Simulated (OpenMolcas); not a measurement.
# A workflow on SiNH4O2 (SMILES N[Si](O)O)

Aim: a single-point energy (ROHF/ANO-XS-MB), then a single-point energy (CASSCF(3,3)/ANO-XS-VDZP), then an energy scan (CASPT2(3,3)/ANO-XS-VDZP), then a single-point energy (CASSCF(3,3)/ANO-XS-VDZP), then a single-point energy (SC-NEVPT2(3,3)/ANO-XS-VDZP), then the energy (CASPT2(3,3)/ANO-XS-VDZP), then a calculation of the kind “magnetism” (SC-NEVPT2(3,3)/ANO-XS-VDZP) of SiNH4O2. 

The calculation is run with OpenMolcas 26.06.

1 further run of the same task is left out (it didn't finish).

## Step 1: Starting point

The species is SiNH4O2 (8 atoms), meant as a doublet with charge 0. As SMILES, `N[Si](O)O`. Geometry: relaxed at PBE0-D4/def2-TZVP. This is one conformer, not always the lowest.

Bond lengths: N1–Si2 1.700 Å, Si2–O3 1.651 Å, Si2–O4 1.651 Å, N1–H5 1.006 Å, N1–H6 1.006 Å, O3–H7 0.958 Å, O4–H8 0.958 Å. Angles: N1–Si2–O3 104.3°, N1–Si2–O4 104.3°, O3–Si2–O4 116.1°, Si2–N1–H5 120.9°, Si2–N1–H6 120.9°, Si2–O3–H7 115.7°, Si2–O4–H8 115.7°, H5–N1–H6 112.9°.

## Step 2: The energy at ROHF/ANO-XS-MB (DKH2) (run 1)

Input file coord.xyz:

```xyz
8

N     -0.498000     1.267000     0.129300
Si     0.096000    -0.243600    -0.376000
O      1.641600    -0.288300     0.202600
O     -0.956500    -1.334700     0.277900
H      0.071200     2.094000     0.065100
H     -1.483600     1.467400     0.110500
H      2.250900    -0.848000    -0.280900
H     -1.029400    -2.171000    -0.184200
```

Input file step1.inp:

```
&GATEWAY
COORD=coord.xyz
BASIS=ANO-XS-MB
GROUP=NoSym
&SEWARD
RELATIVISTIC=R02E00
&SCF
UHF
SPIN=2
PRORBITALS=1 1
&RASSCF
FILEORB=$Project.UnaOrb
SPIN=2
NACTEL=1 0 0
INACTIVE=20
RAS2=1
OUTORBITALS=Canonical
ORBLISTING=Nothing
```

Launch:

```
export MOLCAS_MEM=1860
pymolcas step1.inp > step1.log
```

Log:

```text
--- Start Module: gateway ---
[...]
--- Stop Module: gateway /rc=_RC_ALL_IS_WELL_ ---
[...]
      Basis functions           28
[...]
--- Start Module: scf ---
[...]
       Convergence after  12 Iterations
[...]
::    Total SCF energy                               -495.8634445845
[...]
      Total spin, S                                     0.5038652916
[...]
--- Stop Module: scf /rc=_RC_ALL_IS_WELL_ ---
[...]
--- Start Module: rasscf ---
[...]
      Number of active orbitals                  1
[...]
      Spin quantum number                      0.5
[...]
      Active orbitals                            1
[...]
      Number of CSFs                             1
[...]
      Number of root(s) required                 1
[...]
      Convergence after 10 iterations
[...]
      printout of CI-coefficients larger than  0.05 for root  1
      energy=    -495.861945
      conf/sym  1     Coeff  Weight
             1  u   1.00000 1.00000
      Natural orbitals and occupation numbers for root  1
      sym 1:   1.000000
      ************************************************************************************************************************
      *                                                    Final results                                                     *
[...]
::    RASSCF root number  1 Total energy:   -495.86194531
[...]
      Total electronic charge=   41.000000
      Total            charge=   -0.000000
[...]
      Dipole Moment (debye):
      Origin of the operator (angstrom)=    0.0830   -0.1857   -0.0169
                   X=  1.3698E-01               Y= -6.3153E-01               Z= -4.1574E+00           Total=  4.2073E+00
      Quadrupole Moment (debye*angstrom):
[...]
--- Stop Module: rasscf /rc=_RC_ALL_IS_WELL_ ---
[...]
```

Wall time 3.9 s (1 thread of Intel Xeon Platinum 8259CL at 2.50GHz (Skylake/Cascade Lake), shared host); peak memory 0.37 GiB.

## Step 3: A single-point energy at CASSCF(3,3)/ANO-XS-VDZP (DKH2, RICD fitting) (run 2)

coord.xyz is that of step 2.

Input file step2.input:

```
&gateway
  coord
  coord.xyz
  basis
  ANO-XS-MB
  group
  NoSym

&seward
  relativistic
  R02E00

&rasscf
  fileorb
  $CurrDir/step1.RasOrb
  alter
  2
  1 15 20
  1 22 24
  spin
  2
  nactel
  3 0 0
  inactive
  19
  ras2
  3
  orblisting
  Nothing
>>> COPY $Project.RunFile RUNFIL1
>>> COPY $Project.RasOrb INPORB

&gateway
  coord
  coord.xyz
  basis
  ANO-XS-VDZP
  group
  NoSym
  ricd

&seward
  relativistic
  R02E00
>>> COPY $Project.RunFile RUNFIL2

&expbas

&rasscf
  fileorb
  $Project.ExpOrb
  spin
  2
  nactel
  3 0 0
  inactive
  19
  ras2
  3
  orblisting
  Nothing
  orbappear
  Compact
```

Launch:

```
export MOLCAS_MEM=1860
pymolcas step2.input > step2.log
```

Log:

```text
--- Start Module: gateway ---
[...]
--- Stop Module: gateway /rc=_RC_ALL_IS_WELL_ ---
[...]
      Basis functions           28
[...]
      Number of active orbitals                  3
[...]
      Spin quantum number                      0.5
[...]
      Active orbitals                            3
[...]
      Number of CSFs                             8
[...]
      Number of root(s) required                 1
[...]
 ###    WARNING: Large orbital rotation.                                     ###
 ###############################################################################
      Molecular orbital  20 of symmetry 1 MO space 2  weight is    0.407519
[...]
      Convergence after 16 iterations
[...]
      printout of CI-coefficients larger than  0.05 for root  1
      energy=    -495.872887
      conf/sym  111     Coeff  Weight
             1  2u0   0.99609 0.99219
             8  0u2   0.07270 0.00529
      Natural orbitals and occupation numbers for root  1
      sym 1:   1.985285   1.001058   0.013656
      ************************************************************************************************************************
      *                                                    Final results                                                     *
[...]
::    RASSCF root number  1 Total energy:   -495.87288738
[...]
      Basis functions           80
[...]
--- Start Module: expbas ---
[...]
--- Stop Module: expbas /rc=_RC_ALL_IS_WELL_ ---
--- Start Module: rasscf ---
[...]
      Convergence after 19 iterations
[...]
      Natural orbitals and occupation numbers for root  1
      sym 1:   1.984297   1.001093   0.014610
      ************************************************************************************************************************
      *                                                    Final results                                                     *
[...]
::    RASSCF root number  1 Total energy:   -496.23937407
[...]
      Total electronic charge=   41.000000
      Total            charge=   -0.000000
[...]
      Dipole Moment (debye):
      Origin of the operator (angstrom)=    0.0830   -0.1857   -0.0169
                   X=  1.3648E-01               Y= -5.1567E-01               Z= -2.5524E+00           Total=  2.6076E+00
      Quadrupole Moment (debye*angstrom):
[...]
--- Stop Module: rasscf /rc=_RC_ALL_IS_WELL_ ---
[...]
```

It took 9 s on 1 thread of Intel Xeon Platinum 8259CL at 2.50GHz (Skylake/Cascade Lake), shared host; peak memory 0.37 GiB.

## Step 4: An energy scan at CASPT2(3,3)/ANO-XS-VDZP (DKH2, RICD fitting, ipea shift 0.25 Eh, pt2 variant SS, real shift 0.2 Eh) (run 3)

Input file step3.inp:

```
>>> EXPORT MOLCAS_PRINT=2
>>> COPY $CurrDir/step2.RasOrb $Project.RasOrb
>>> ForEach K in (1, 2, 3, 4, 5, 6, 7, 8)

&GATEWAY
  Coord
  $CurrDir/point$K.xyz
  Basis
  ANO-XS-VDZP
  Group
  NoSym
  RICD

&SEWARD
  Relativistic
  R02E00

&RASSCF
  FileOrb
  $Project.RasOrb
  Spin
  2
  Nactel
  3 0 0
  Inactive
  19
  Ras2
  3
  OrbListing
  Nothing
  OrbAppear
  Compact

&CASPT2
  Shift
  0.2
>>> EndDo
```

Launch:

```
export MOLCAS_MEM=1860
pymolcas step3.inp > step3.log
```

Log, shortened:

```text
--- Start Module: gateway ---
[...]
      Basis functions           80
[...]
      Number of active orbitals                  3
[...]
      Spin quantum number                      0.5
[...]
      Active orbitals                            3
[...]
      Number of CSFs                             8
[...]
      Number of root(s) required                 1
[...]
      Convergence after  4 iterations
[...]
      Natural orbitals and occupation numbers for root  1
      sym 1:   1.984298   1.001093   0.014609
      ************************************************************************************************************************
      *                                                    Final results                                                     *
[...]
::    RASSCF root number  1 Total energy:   -496.23937338
[...]
      E2 (Variational):          -0.6040940044
[...]
::    CASPT2 Root  1     Total energy:   -496.84346739
[...]
      Convergence after 15 iterations
[...]
      Natural orbitals and occupation numbers for root  1
      sym 1:   1.978970   1.001395   0.019635
      ************************************************************************************************************************
      *                                                    Final results                                                     *
[...]
      Convergence after 17 iterations
[...]
      Natural orbitals and occupation numbers for root  1
      sym 1:   1.920290   1.000052   0.079658
      ************************************************************************************************************************
      *                                                    Final results                                                     *
[...]
      Convergence after 16 iterations
[...]
      Natural orbitals and occupation numbers for root  1
      sym 1:   1.908509   0.999991   0.091500
      ************************************************************************************************************************
      *                                                    Final results                                                     *
[...]
      Convergence after 17 iterations
[...]
::    RASSCF root number  1 Total energy:   -496.14323198
[...]
::    CASPT2 Root  1     Total energy:   -496.72647090
[...]
      Convergence after 15 iterations
[...]
::    RASSCF root number  1 Total energy:   -496.14254512
[...]
::    CASPT2 Root  1     Total energy:   -496.72563485
[...]
```

It took 56 s on 1 thread of Intel Xeon Platinum 8259CL at 2.50GHz (Skylake/Cascade Lake), shared host; peak memory 0.084 GiB.

The scan, from its lowest point:

| Si2–N1 (Å) | energy (kJ/mol) |
| --- | --- |
| 1.700 | 0.0 |
| 1.870 | 22.2 |
| 2.125 | 122.8 |
| 2.465 | 263.6 |
| 2.890 | 304.8 |
| 3.400 | 304.8 |
| 4.080 | 307.2 |
| 5.100 | 309.4 |

## Step 5: The energy at CASSCF(3,3)/ANO-XS-VDZP (DKH2, RICD fitting, population LoProp) (run 4)

coord.xyz is that of step 3.

Input file step4.input:

```
* H4NO2Si CASSCF

&gateway
  coord = coord.xyz
  basis = ANO-XS-VDZP
  group = NoSym
  ricd

&seward
  relativistic = R02E00

&rasscf
  fileorb = $CurrDir/step2.RasOrb
  spin = 2
  nactel = 3 0 0
  inactive = 19
  ras2 = 3
  orblisting = Nothing
  orbappear = Compact

&loprop
  nofield
```

Launch:

```
export MOLCAS_MEM=1860
pymolcas step4.input > step4.log
```

Log:

```text
--- Start Module: gateway ---
[...]
--- Stop Module: gateway /rc=_RC_ALL_IS_WELL_ ---
[...]
      Basis functions           80
[...]
--- Start Module: rasscf ---
[...]
      Number of active orbitals                  3
[...]
      Spin quantum number                      0.5
[...]
      Active orbitals                            3
[...]
      Number of CSFs                             8
[...]
      Number of root(s) required                 1
[...]
      Convergence after  4 iterations
[...]
      printout of CI-coefficients larger than  0.05 for root  1
      energy=    -496.239374
      conf/sym  111     Coeff  Weight
             1  2u0   0.99578 0.99158
             8  0u2   0.07555 0.00571
      Natural orbitals and occupation numbers for root  1
      sym 1:   1.984297   1.001093   0.014610
      ************************************************************************************************************************
      *                                                    Final results                                                     *
[...]
::    RASSCF root number  1 Total energy:   -496.23937407
[...]
      Total electronic charge=   41.000000
      Total            charge=   -0.000000
[...]
      Dipole Moment (debye):
      Origin of the operator (angstrom)=    0.0830   -0.1857   -0.0169
                   X=  1.3648E-01               Y= -5.1566E-01               Z= -2.5525E+00           Total=  2.6076E+00
      Quadrupole Moment (debye*angstrom):
[...]
--- Stop Module: rasscf /rc=_RC_ALL_IS_WELL_ ---
[...]
--- Start Module: loprop ---
[...]
--- Stop Module: loprop /rc=_RC_ALL_IS_WELL_ ---
[...]
```

Wall time 4.2 s (1 thread of Intel Xeon Platinum 8259CL at 2.50GHz (Skylake/Cascade Lake), shared host); peak memory 0.084 GiB.

(Part 1 of 2 ends here.)
